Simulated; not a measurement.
# Zr4Si4O17: the cost of one run

Program: an electronic-structure code. Level of theory: DFT PBE, plane waves, PAW, scalar-relativistic, collinear spin. These are calculated values, not measurements.

1 further run of the same task is left out (it didn't finish).

## Step 1: The structure to begin with

The cell holds 25 atoms (O17Si4Zr4): a = 6.607 Å, b = 6.607 Å, c = 5.982 Å, α = 90.00°, β = 90.00°, γ = 90.00°.

Its coordinates follow in the input file.

## Step 2: End point A

input.yaml

```yaml
crystal:
  lattice:
    - [6.607, 0.0, 0.0]
    - [0.0, 6.607, 0.0]
    - [0.0, 0.0, 5.982]
  atoms:
    - { symbol: Zr, position: [0.0, 0.5, 0.25] }
    - { symbol: Zr, position: [0.0, 0.0, 0.0] }
    - { symbol: Si, position: [0.5, 0.0, 0.25] }
    - { symbol: Si, position: [0.0, 0.0, 0.5] }
    - { symbol: O, position: [0.5, 0.3161, 0.8203] }
    - { symbol: O, position: [0.6839, 0.0, 0.0703] }
    - { symbol: O, position: [0.0, 0.1839, 0.3203] }
    - { symbol: O, position: [0.3161, 0.0, 0.0703] }
    - { symbol: O, position: [0.5, 0.1839, 0.4297] }
    - { symbol: O, position: [0.1839, 0.0, 0.6797] }
    - { symbol: O, position: [0.5, 0.8161, 0.4297] }
    - { symbol: O, position: [0.3161, 0.5, 0.1797] }
    - { symbol: Zr, position: [0.5, 0.0, 0.75] }
    - { symbol: Zr, position: [0.5, 0.5, 0.5] }
    - { symbol: Si, position: [0.0, 0.5, 0.75] }
    - { symbol: Si, position: [0.5, 0.5, 0.0] }
    - { symbol: O, position: [0.0, 0.8161, 0.3203] }
    - { symbol: O, position: [0.1839, 0.5, 0.5703] }
    - { symbol: O, position: [0.5, 0.6839, 0.8203] }
    - { symbol: O, position: [0.8161, 0.5, 0.5703] }
    - { symbol: O, position: [0.0, 0.6839, 0.9297] }
    - { symbol: O, position: [0.6839, 0.5, 0.1797] }
    - { symbol: O, position: [0.0, 0.3161, 0.9297] }
    - { symbol: O, position: [0.8161, 0.0, 0.6797] }
    - { symbol: O, position: [0.5503446, 0.2507824, 0.1344637], spin: 1.0 }
magnetization:
  spin_polarized: true
basis:
  ecutwfc: 420.0
kpoints:
  mp_grid: { grid: [2, 2, 2] }
hamiltonian:
  xc: pbe
  pseudopotentials: { kind: paw, paw: { folder: soft_1 } }
scf:
  occupations: { method: gaussian, width: 0.05 }
  lower_state_search: "off"
relax:
  f_tol: 0.03
  max_steps: 60
  adjacent_minimum: "off"
```

Started as:

```sh
dft run input.yaml --threads 4 --pin off --max-ram 10240MiB --backend cpu --events-out ev --progress --plain --runs-dir out
```

**Question.** How long does this run take on 4 threads of Arm Neoverse V2, shared host, and how much memory does it need?

About 2.1 min, with a peak of 1.1 GiB.
